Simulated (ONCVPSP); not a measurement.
**Mn, ONCV: a sweep of the debl of the s channel**

Aim: generate and test one potential in full, then change the debl of the s channel and see what happens to hardness, ghosts and transferability.

Method: ONCVPSP 4.0.1, PBE, fully relativistic.

## Step 1: The atom and the settings

Typed settings, in words:

```
element                 : manganese (Mn, Z = 25)
type                    : optimised norm-conserving Vanderbilt (ONCV)
frozen core             : [Ar]
valence charge          : 7
reference configuration : 3d5 4s1.75 4p0.25
partial waves           : 4s: rc 2.25 bohr, ncon 4, nbas 9, qcut 2.5 1/bohr, 2 projectors, debl 1.3 Ha; 4p: rc 3.70 bohr, ncon 4, nbas 9, qcut 1.9 1/bohr, 2 projectors, debl 0.6 Ha; 3d: rc 1.70 bohr, ncon 3, nbas 7, qcut 8.7 1/bohr, 2 projectors, debl 3.4 Ha
local potential         : polynomial inside 1.20 bohr (lpopt 5, dvloc0 0 Ha)
core correction         : Teter function, fcfact 5, rcfact 1.1
```

The nodes and maxima of the atom's own shells, from an earlier all-electron run, set the scale for the radii.

All-electron outer shells of the reference configuration (PBE, scalar-relativistic, ld1.x):

| shell | level (eV) | outermost node (bohr) | outermost maximum (bohr) |
| --- | --- | --- | --- |
| 3s | -86.31 | 0.34 | 0.74 |
| 3p | -55.03 | 0.31 | 0.75 |
| 3d | -7.19 | – | 0.76 |
| 4s | -5.38 | 1.05 | 2.51 |
| 4p | -1.58 | 1.16 | 3.38 |

## Step 2: The first potential

Input file Mn.dat:

```
# ATOM AND REFERENCE CONFIGURATION
# atsym  z   nc   nv     iexc    psfile
  Mn 25.00    5    3        4      upf
#
#   n    l    f
    1    0    2.00
    2    0    2.00
    2    1    6.00
    3    0    2.00
    3    1    6.00
    3    2    5.00
    4    0    1.75
    4    1    0.25
#
# PSEUDOPOTENTIAL AND OPTIMIZATION
# lmax
    2
#
#   l,   rc,      ep,       ncon, nbas, qcut
    0    2.25    0.00    4    9    2.50
    1    3.70    0.00    4    9    1.90
    2    1.70    0.00    3    7    8.70
#
# LOCAL POTENTIAL
# lloc, lpopt,  rc(5),   dvloc0
    4    5    1.20    0.00
#
# VANDERBILT-KLEINMAN-BYLANDER PROJECTORs
# l, nproj, debl
    0    2    1.30
    1    2    0.60
    2    2    3.40
#
# MODEL CORE CHARGE
# icmod, fcfact, rcfact
    3    5.00    1.10
#
# LOG DERIVATIVE ANALYSIS
# epsh1, epsh2, depsh
   -2.00    5.00    0.02
#
# OUTPUT GRID
# rlmax, drl
    6.00    0.01
#
# TEST CONFIGURATIONS
# ncnf
    4
# nvcnf
#   n    l    f
    3
    3    2    5.00
    4    0    2.00
    4    1    0.00
#
    3
    3    2    5.00
    4    0    1.00
    4    1    0.00
#
    3
    3    2    5.00
    4    0    0.00
    4    1    0.00
#
    3
    3    2    5.50
    4    0    1.50
    4    1    0.00
#
```

Started as:

```console
oncvpspr.x < Mn.dat > Mn.out
```

Output in Mn.out (without the consistency checks and plot data):

```text
ONCVPSP  (Optimized Norm-Conservinng Vanderbilt PSeudopotential)
relativistic version 4.0.1

#   n    l    f        energy (Ha)
    1    0    2.00    -2.3624940D+02
    2    0    2.00    -2.7347361D+01
    2    1    6.00    -2.3040193D+01    -2.3423490D+01
    3    0    2.00    -3.1712454D+00
    3    1    6.00    -2.0063577D+00    -2.0530327D+00
    3    2    5.00    -2.6247469D-01    -2.6682124D-01
    4    0    1.75    -1.9763431D-01
    4    1    0.25    -5.7652996D-02    -5.9152045D-02

Reference configufation results
  iterations    34
  all-electron total energy (Ha)   -1.15828112D+03

Begin loop to  construct optimized pseudo wave functions
and semi-local pseudopoentials for all angular momenta

   Wellstate for l =  0  n =  5 kap= -1
     eigenvalue =   1.1024
     asymptotic potential =   1.6024
     half-point radius =  3.5969

Calculating optimized projector #   1

 for l=   0

    Fraction of norm inside rc  0.260699
    Optimizing pswf for qcut=   2.50 a_B^-1,  ecut=   3.13 Ha
    Residual kinetic energy error=  2.31D-03 Ha

    Energy error per electron        Cutoff
         Ha          eV             Ha
         0.01000     0.27211        2.10
         0.00100     0.02721        4.39
         0.00010     0.00272       34.76
         0.00001     0.00027       46.17

Calculating optimized projector #   2

 for l=   0

    Fraction of norm inside rc  0.271777
    Optimizing pswf for qcut=   2.50 a_B^-1,  ecut=   3.13 Ha
    Residual kinetic energy error=  6.36D-02 Ha

    Energy error per electron        Cutoff
         Ha          eV             Ha
         0.01000     0.27211        4.49
         0.00100     0.02721       14.00
         0.00010     0.00272       42.22
         0.00001     0.00027       62.73

   Wellstate for l =  1  n =  6 kap= -2
     eigenvalue =   0.5423
     asymptotic potential =   1.0423
     half-point radius =  9.1399

Calculating optimized projector #   1

 for l=   1

    Fraction of norm inside rc  0.403673
    Optimizing pswf for qcut=   1.90 a_B^-1,  ecut=   1.80 Ha
    Residual kinetic energy error=  2.23D-05 Ha

    Energy error per electron        Cutoff
         Ha          eV             Ha
         0.01000     0.27211        0.61
         0.00100     0.02721        1.07
         0.00010     0.00272        1.58
         0.00001     0.00027        5.04

Calculating optimized projector #   2

 for l=   1

    Fraction of norm inside rc  0.168832
    Optimizing pswf for qcut=   1.90 a_B^-1,  ecut=   1.80 Ha
    Residual kinetic energy error=  2.35D-04 Ha

    Energy error per electron        Cutoff
         Ha          eV             Ha
         0.01000     0.27211        1.19
         0.00100     0.02721        1.66
         0.00010     0.00272        3.77
         0.00001     0.00027       16.54

   Wellstate for l =  1  n =  6 kap=  1
     eigenvalue =   0.5408

Calculating optimized projector #   1

 for l=   1

    Fraction of norm inside rc  0.413792
    Optimizing pswf for qcut=   1.90 a_B^-1,  ecut=   1.80 Ha
    Residual kinetic energy error=  2.08D-05 Ha

    Energy error per electron        Cutoff
         Ha          eV             Ha
         0.01000     0.27211        0.63
         0.00100     0.02721        1.11
         0.00010     0.00272        1.57
         0.00001     0.00027        3.52

Calculating optimized projector #   2

 for l=   1

    Fraction of norm inside rc  0.168694
    Optimizing pswf for qcut=   1.90 a_B^-1,  ecut=   1.80 Ha
    Residual kinetic energy error=  2.11D-04 Ha

    Energy error per electron        Cutoff
         Ha          eV             Ha
         0.01000     0.27211        1.20
         0.00100     0.02721        1.65
         0.00010     0.00272        3.63
         0.00001     0.00027       16.40

   Wellstate for l =  2  n =  6 kap= -3
     eigenvalue =   3.1375
     asymptotic potential =   3.6375
     half-point radius =  3.9064

Calculating optimized projector #   1

 for l=   2

    Fraction of norm inside rc  0.805414
    Optimizing pswf for qcut=   8.69 a_B^-1,  ecut=  37.77 Ha
    Residual kinetic energy error=  7.73D-06 Ha

    Energy error per electron        Cutoff
         Ha          eV             Ha
         0.01000     0.27211       25.52
         0.00100     0.02721       30.25
         0.00010     0.00272       33.75
         0.00001     0.00027       38.74

Calculating optimized projector #   2

 for l=   2

    Fraction of norm inside rc  0.127659
    Optimizing pswf for qcut=   8.69 a_B^-1,  ecut=  37.77 Ha
    Residual kinetic energy error=  1.02D-04 Ha

    Energy error per electron        Cutoff
         Ha          eV             Ha
         0.01000     0.27211       28.22
         0.00100     0.02721       33.18
         0.00010     0.00272       39.11
         0.00001     0.00027       92.13

   Wellstate for l =  2  n =  6 kap=  2
     eigenvalue =   3.1332

Calculating optimized projector #   1

 for l=   2

    Fraction of norm inside rc  0.808174
    Optimizing pswf for qcut=   8.69 a_B^-1,  ecut=  37.77 Ha
    Residual kinetic energy error=  7.82D-06 Ha

    Energy error per electron        Cutoff
         Ha          eV             Ha
         0.01000     0.27211       25.55
         0.00100     0.02721       30.27
         0.00010     0.00272       33.77
         0.00001     0.00027       38.79

Calculating optimized projector #   2

 for l=   2

    Fraction of norm inside rc  0.127956
    Optimizing pswf for qcut=   8.69 a_B^-1,  ecut=  37.77 Ha
    Residual kinetic energy error=  1.03D-04 Ha

    Energy error per electron        Cutoff
         Ha          eV             Ha
         0.01000     0.27211       28.25
         0.00100     0.02721       33.20
         0.00010     0.00272       39.15
         0.00001     0.00027       92.46

Construct Vanderbilt / Kleinmman-Bylander projectors

B matrix Hermiticity error, ll=  0  kap= -1
   1   2    5.9788D-05

  Orthonormal projector coefficients  6.2594E+00  6.8686E-01

B matrix Hermiticity error, ll=  1  kap= -2
   1   2   -9.8486D-06

  Orthonormal projector coefficients  2.6829E+00  1.8055E-01

B matrix Hermiticity error, ll=  1  kap=  1
   1   2   -9.9394D-06

  Orthonormal projector coefficients  2.7033E+00  1.7442E-01

B matrix Hermiticity error, ll=  2  kap= -3
   1   2    1.8179D-04

  Orthonormal projector coefficients -4.9692E+00 -1.8164E+00

B matrix Hermiticity error, ll=  2  kap=  2
   1   2    1.8284D-04

  Orthonormal projector coefficients -4.9860E+00 -1.8254E+00

 Orthonormal scalar projector coefficients, l =  1
  2.6896E+00  1.7846E-01  1.1625E-04  7.3605E-06

 Orthonormal spin-orbit projector coefficients, l =  1
 -2.8766E-02  1.3859E-02  6.0530E-03 -6.8078E-04

 Orthonormal scalar projector coefficients, l =  2
 -4.9759E+00 -1.8200E+00 -1.9149E-07 -4.0102E-09

 Orthonormal spin-orbit projector coefficients, l =  2
  7.0034E-03  3.4069E-03 -9.1262E-05 -1.4195E-06

Model core correction analysis
  based on d2Exc/dn_idn_j

d2excae - all-electron derivatives

   -2.218862D-02   -6.690738D-03   -2.921238D-03
   -6.689512D-03   -2.745925D-02   -2.157738D-02
   -2.920072D-03   -2.157466D-02   -2.679920D-02

d2excps - pseudofunction derivatives with no core correction

   -5.003668D-02   -8.969932D-03   -3.762149D-03
   -8.967153D-03   -3.251635D-02   -2.457207D-02
   -3.760326D-03   -2.456259D-02   -3.036757D-02

rms 2nd derivative error    9.681100E-03

rmatch, rhocmatch    1.3755    1.4277

Teter function model core charge with specified parameters

d2excps - pseudofunction derivatives with core correction

   -4.089312D-02   -8.654092D-03   -3.664873D-03
   -8.651697D-03   -3.225989D-02   -2.448681D-02
   -3.663037D-03   -2.447689D-02   -3.033838D-02

rms 2nd derivative error    6.758763E-03

Pseudoatom total energy  -14.236367

Diagnostic tests using Vanderbilt-Kleinman-Bylander pseudopotentials
  relativistic with J = L +/- 1/2 projectors

   l  kap   rcore       rmatch      e in        delta e    norm test   slope test

   0  -1   2.2599691   2.3285866  -0.1976343  -0.0000003   1.0000284   1.0000156
   0  -1   2.2599691   2.3285866   1.1023657   0.0000007   1.0001078   1.0001078

   1  -2   3.7130850   3.8258223  -0.0576530  -0.0000001   1.0000056   1.0000120
   1   1   3.7130850   3.8258223  -0.0591520   0.0000001   1.0000063   1.0000042
   1  -2   3.7130850   3.8258223   0.5423470   0.0000008   1.0000672   1.0000672
   1   1   3.7130850   3.8258223   0.5403107   0.0000009   1.0000660   1.0000660

   2  -3   1.7060722   1.7578722  -0.2624747  -0.0000333   1.0000206   0.9999831
   2   2   1.7060722   1.7578722  -0.2668212  -0.0000294   1.0000278   0.9999625
   2  -3   1.7060722   1.7578722   3.1375253  -0.0001805   1.0001052   1.0001052
   2   2   1.7060722   1.7578722   3.1364436  -0.0001792   1.0001058   1.0001058

Diagnostic tests using Vanderbilt-Kleinman-Bylander pseudopotentials
  relativistic with scalar and spin-orbit non-local projectors

   l  kap   rcore       rmatch      e in        delta e    norm test   slope test

   0  -1   2.2599691   2.3285866  -0.1976343  -0.0000003   1.0000284   1.0000156
   0  -1   2.2599691   2.3285866   1.1023657   0.0000007   1.0001078   1.0001078

   1  -2   3.7130850   3.8258223  -0.0576530  -0.0000004   1.0000061   0.9999937
   1   1   3.7130850   3.8258223  -0.0591520  -0.0000002   1.0000069   0.9999864
   1  -2   3.7130850   3.8258223   0.5423470  -0.0000143   1.0000810   1.0000810
   1   1   3.7130850   3.8258223   0.5403107  -0.0000147   1.0000799   1.0000799

   2  -3   1.7060722   1.7578722  -0.2624747  -0.0000329   1.0000207   0.9999839
   2   2   1.7060722   1.7578722  -0.2668212  -0.0000299   1.0000276   0.9999613
   2  -3   1.7060722   1.7578722   3.1375253  -0.0001800   1.0001052   1.0001052
   2   2   1.7060722   1.7578722   3.1364436  -0.0001798   1.0001059   1.0001059

Ghost test for J = L + 1/2

 Testing for bound ghosts
   n   l    E NL Schr. Eq   E Basis Diag.   E Cutoff

       0                       -0.618391     67.85  WARNING - GHOST(-)
   1   0       -0.197635       -0.190770     67.85

   2   1       -0.057653       -0.055801     28.57

   3   2       -0.262508       -0.261024     88.78

 Testing for highly-localized positive-energy ghosts
       l    <radius>/rc     E Basis Diag.   E Cutoff

       1        0.607334        1.174139     28.57  WARNING - GHOST(+)

Ghost test for J = L - 1/2

 Testing for bound ghosts
   n   l    E NL Schr. Eq   E Basis Diag.   E Cutoff

       0                       -0.618391     67.85  WARNING - GHOST(-)
   1   0       -0.197635       -0.190770     67.85

   2   1       -0.059152       -0.057409     28.57

   3   2       -0.266851       -0.265422     88.78

 Testing for highly-localized positive-energy ghosts
       l    <radius>/rc     E Basis Diag.   E Cutoff

       1        0.501372        1.208668     28.57  WARNING - GHOST(+)

Test configuration 0

   n   l kap    f        eae           eps        diff
   1   0  -1  2.0000 -236.24940290
   2   0  -1  2.0000  -27.34736126
   2   1  -2  4.0000  -23.04019294
   2   1   1  2.0000  -23.42349019
   3   0  -1  2.0000   -3.17124535
   3   1  -2  4.0000   -2.00635773
   3   1   1  2.0000   -2.05303270
   3   2  -3  3.0000   -0.26247469   -0.26250801   -3.33E-05
   3   2   2  2.0000   -0.26682124   -0.26685066   -2.94E-05
   4   0  -1  1.7500   -0.19763431   -0.19763458   -2.71E-07
   4   1  -2  0.1667   -0.05765300   -0.05765314   -1.43E-07
   4   1   1  0.0833   -0.05915205   -0.05915195    1.00E-07

    Total energies and differences
      AE_ref= -1.15828112E+03  AE_tst= -1.15828112E+03  dif=  0.00E+00
      PS_ref= -1.42363671E+01  PS_tst= -1.42363671E+01  dif= -3.55E-14
      PSP excitation error=  3.55E-14

Test configuration 1

   n   l kap    f        eae           eps        diff
   1   0  -1  2.0000 -236.23336434
   2   0  -1  2.0000  -27.33218115
   2   1  -2  4.0000  -23.02496193
   2   1   1  2.0000  -23.40825381
   3   0  -1  2.0000   -3.15533682
   3   1  -2  4.0000   -1.99039901
   3   1   1  2.0000   -2.03708512
   3   2  -3  3.0000   -0.24711895   -0.24727804   -1.59E-04
   3   2   2  2.0000   -0.25145365   -0.25160773   -1.54E-04
   4   0  -1  2.0000   -0.18766938   -0.18774766   -7.83E-05
   4   1  -2  0.0000   -0.04988452   -0.04988452    0.00E+00
   4   1   1  0.0000   -0.05132866   -0.05132866    0.00E+00

    Total energies and differences
      AE_ref= -1.15828112E+03  AE_tst= -1.15831570E+03  dif= -3.46E-02
      PS_ref= -1.42363671E+01  PS_tst= -1.42709670E+01  dif= -3.46E-02
      PSP excitation error=  1.62E-05

Test configuration 2

   n   l kap    f        eae           eps        diff
   1   0  -1  2.0000 -236.53833562
   2   0  -1  2.0000  -27.63028241
   2   1  -2  4.0000  -23.32362281
   2   1   1  2.0000  -23.70696602
   3   0  -1  2.0000   -3.45754719
   3   1  -2  4.0000   -2.29311261
   3   1   1  2.0000   -2.33971138
   3   2  -3  3.0000   -0.54609294   -0.54516972    9.23E-04
   3   2   2  2.0000   -0.55051125   -0.54958638    9.25E-04
   4   0  -1  1.0000   -0.43646931   -0.43585089    6.18E-04
   4   1  -2  0.0000   -0.26346039   -0.26346039    0.00E+00
   4   1   1  0.0000   -0.26609532   -0.26609532    0.00E+00

    Total energies and differences
      AE_ref= -1.15828112E+03  AE_tst= -1.15800640E+03  dif=  2.75E-01
      PS_ref= -1.42363671E+01  PS_tst= -1.39617633E+01  dif=  2.75E-01
      PSP excitation error=  1.11E-04

Test configuration 3

psatom_r: WARNING lschvkbb convergence error n,l,kap,iter=   2   1  -2

ea(ii),et,emin,emax -6.793494E-02 -7.472844E-02 -7.472844E-02 -7.472844E-02
run_config_r: WARNING for fully non-local PS atom,
 WARNING no output for configuration 4

Test configuration 4

   n   l kap    f        eae           eps        diff
   1   0  -1  2.0000 -236.14835365
   2   0  -1  2.0000  -27.23511276
   2   1  -2  4.0000  -22.92898568
   2   1   1  2.0000  -23.31237346
   3   0  -1  2.0000   -3.06948114
   3   1  -2  4.0000   -1.90761709
   3   1   1  2.0000   -1.95387872
   3   2  -3  3.3000   -0.17815342   -0.17690400    1.25E-03
   3   2   2  2.2000   -0.18222396   -0.18097011    1.25E-03
   4   0  -1  1.5000   -0.16839931   -0.16885373   -4.54E-04
   4   1  -2  0.0000   -0.04103925   -0.04103925    0.00E+00
   4   1   1  0.0000   -0.04223499   -0.04223499    0.00E+00

    Total energies and differences
      AE_ref= -1.15828112E+03  AE_tst= -1.15833341E+03  dif= -5.23E-02
      PS_ref= -1.42363671E+01  PS_tst= -1.42882265E+01  dif= -5.19E-02
      PSP excitation error= -4.32E-04
```

Wall time 7.9 s (1 thread, shared host).

Densities times 4π (e/bohr³); a dash where the program caps the true core:

```
r (bohr)  pseudo valence  true core  model core
   0.185          0.2339          –       6.809
   0.555           6.068      29.94       4.639
   0.925           6.049      10.49       2.088
   1.295           1.845       2.08      0.5734
   1.665            0.68     0.3622      0.0791
   2.035          0.3598    0.06253    0.002697
   2.405           0.212    0.01104   0.0001051
   2.775          0.1301   0.001999   4.637e-05
   3.145         0.08077  0.0003703   3.169e-06
   3.515         0.05007  6.982e-05   3.283e-06
   3.885         0.03096  1.341e-05   2.565e-07
   4.255         0.01914  2.568e-06   4.227e-07
   4.625         0.01187  5.289e-07           0
```

## Step 3: Transferability, from the output's test configurations

1 test gave no usable energy difference (3d5 4s0 4p0).

Excitation and ionisation energies from 3d5 4s1.75 4p0.25, with the error of the potential.

```csv
valence configuration,charge,ΔE all-electron (eV),error AE − PS (meV)
3d5 4s2 4p0,0,-0.941,+0.4
3d5 4s1 4p0,+1,7.475,+3.0
3d5.5 4s1.5 4p0,0,-1.423,-12
```

## Step 4: Logarithmic derivatives

Taken from the files of the generation run. The phase is arctan(r·R′/R) of the radial function R, unwrapped, with energies in Ha. A pole is an energy at which the radial function vanishes at the test radius. The pseudo phase is shifted by a multiple of π to meet the all-electron one at the reference energy. Levels narrower than the energy grid can be missing from the poles. The last column is the largest difference on the grid between −0.5 and +0.5 Ha.

| channel | radius (bohr) | reference (Ha) | poles AE | poles PS | window around the reference with phases within 0.05 rad (Ha) | largest difference near zero (rad) |
| --- | --- | --- | --- | --- | --- | --- |
| s | 2.29 | -0.20 | 1.46 | -0.61, 1.46 | -0.6 to 3.0 | 0.001 |
| p3/2 | 3.76 | -0.06 | 0.31, 2.05, 4.70 | 0.31, 1.15, 2.17, 4.72 | below 0.9 | 0.000 |
| p1/2 | 3.76 | -0.06 | 0.30, 2.03, 4.68 | 0.30, 1.19, 2.17, 4.72 | below 0.9 | 0.000 |
| d5/2 | 1.73 | -0.26 | 0.17 | 0.17 | the whole range | 0.001 |
| d3/2 | 1.73 | -0.27 | 0.16 | 0.16 | the whole range | 0.001 |

Phases (rad) along the scan:

```
E (Ha)  d5/2 AE  d5/2 PS  p3/2 AE  p3/2 PS
 -1.98    1.146    1.147    1.412    1.410
 -1.62    1.065    1.066    1.388    1.388
 -1.26    0.918    0.920    1.355    1.355
 -0.90    0.565    0.568    1.295    1.295
 -0.54   -0.435   -0.434    1.144    1.144
 -0.18   -1.274   -1.274    0.040    0.039
  0.18   -1.579   -1.578   -1.459   -1.459
  0.54   -1.751   -1.750   -1.730   -1.730
  0.90   -1.905   -1.903   -2.560   -2.633
  1.26   -2.103   -2.099   -4.418   -7.336
  1.62   -2.439   -2.431   -4.618   -7.730
  1.98   -3.051   -3.042   -4.700   -7.820
  2.34   -3.727   -3.724   -4.766   -7.881
  2.70   -4.117   -4.116   -4.866   -7.955
  3.06   -4.317   -4.317   -5.328   -8.152
  3.42   -4.435   -4.435   -7.512  -10.359
  3.78   -4.512   -4.511   -7.730  -10.843
  4.14   -4.567   -4.566   -7.797  -10.931
  4.50   -4.611   -4.608   -7.836  -10.975
  4.86   -4.646   -4.642   -7.868  -11.009
```

## Step 5: Plane-wave cutoff and ghosts

Read off the output, the cutoffs (Ha) at which the residual kinetic energy of the hardest occupied pseudo-wave falls to 1 and 0.1 mHa per electron: 30 Ha and 35 Ha.

The program's own ghost test: GHOST(-) flagged for s at -16.8 eV; GHOST(+) flagged for p3/2 at 31.9 eV, p1/2 at 32.9 eV.

Cutoff (Ha) at which the first wave of each channel reaches a given error (Ha per electron):

```
  error     s    p     d
1.0e-02   2.1  0.6  25.5
3.2e-03   2.9  0.8  28.3
1.0e-03   4.4  1.1  30.2
3.2e-04  13.6  1.3  32.2
1.0e-04  34.8  1.6  33.7
3.2e-05  42.4  1.9  35.4
1.0e-05  46.2  5.0  38.7
```

(Part 1 of 3 ends here.)
